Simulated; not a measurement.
# C₂H₄ClIn, SMILES Cl[CH]1[CH2][InH]1: a polarisability from point charges

Program: the Python package of the program (0.2.0).

Contents of `c2h4clin.xyz`:
```text
8

Cl   -2.01470    0.18920   -0.44170
C    -0.34730    0.44940   -0.85390
C     0.47520    0.15120    0.35110
In    0.24010   -1.52540   -0.41730
H    -0.16630    1.48740   -1.21130
H     1.57050    0.06710    0.06000
H     0.43710    0.96600    1.11800
H    -0.10250   -1.84210    1.33940
```

Script `field_c2h4clin.py`:
```python
# -*- coding: utf-8 -*-
"""Dipole of C2H4ClIn in the field of point charges."""

from dataclasses import dataclass

import dft as az
import numpy as np


@dataclass(frozen=True)
class Settings:
    basis_set: str = "def2-SVP"
    xc: str = "hf"
    net_charge: int = 1


cfg = Settings()


def main():
    geometry = az.Crystal.molecule_from_extxyz("c2h4clin.xyz")

    calculation = (
        geometry.calculation()
        .basis(gaussian=cfg.basis_set)
        .functional(cfg.xc)
        .charge(cfg.net_charge)
        .forces()
    )
    # charges +q and -q at -R and +R make a nearly even field 2 k q / R^2 at the centre
    centre = np.mean([site.position_ang for site in geometry.cartesian_sites], axis=0)
    field = 2 * 14.399645 * 4.0 / 25.0 ** 2


    def dipole(axis, sign):
        arm = 25.0 * np.eye(3)[axis]
        pair = [{"charge": sign * 4.0, "position_ang": (centre - arm).tolist()}, {"charge": -sign * 4.0, "position_ang": (centre + arm).tolist()}]
        deck = calculation.input().set(az.key.basis.gaussian.point_charges, pair)
        return np.array(az.Session.from_dict(deck).plan().execute().report["charge_distribution"]["dipole_moment_e_ang"])


    print(f"field {field:.4f} V/A")
    alpha = np.array([(dipole(axis, 1) - dipole(axis, -1)) / (2 * field) * 14.399645 for axis in range(3)])
    print("polarisability tensor (A^3)")
    print(np.array2string(alpha, precision=3, suppress_small=True))
    print(f"mean {np.trace(alpha) / 3:.3f} A^3 = {np.trace(alpha) / 3 / 0.14818471:.2f} bohr^3")


if __name__ == "__main__":
    main()
```

```console
$ python field_c2h4clin.py
field 0.1843 V/A
polarisability tensor (A^3)
[[ 8.909 -1.917 -0.355]
 [-1.91  11.473  0.551]
 [-0.355  0.527  7.553]]
mean 9.312 A^3 = 62.84 bohr^3
```

Notes:
- The input holds a mistake (the net charge is wrong for this system), so what it prints is no property of C2H4ClIn.
- The geometry is a force-field or estimated start, not a minimum of this method, and the basis set is short of its limit. The field of two point charges is only nearly even.
- def2 sets replace the cores of elements past krypton by effective core potentials.
- Without diffuse functions polarisabilities are unreliable, as a rule too low, and they change with the bond lengths of this unrelaxed start.
- Timing: 47 s on 1 thread of Arm Neoverse N1, with other jobs on the host, peak memory 0.27 GiB.
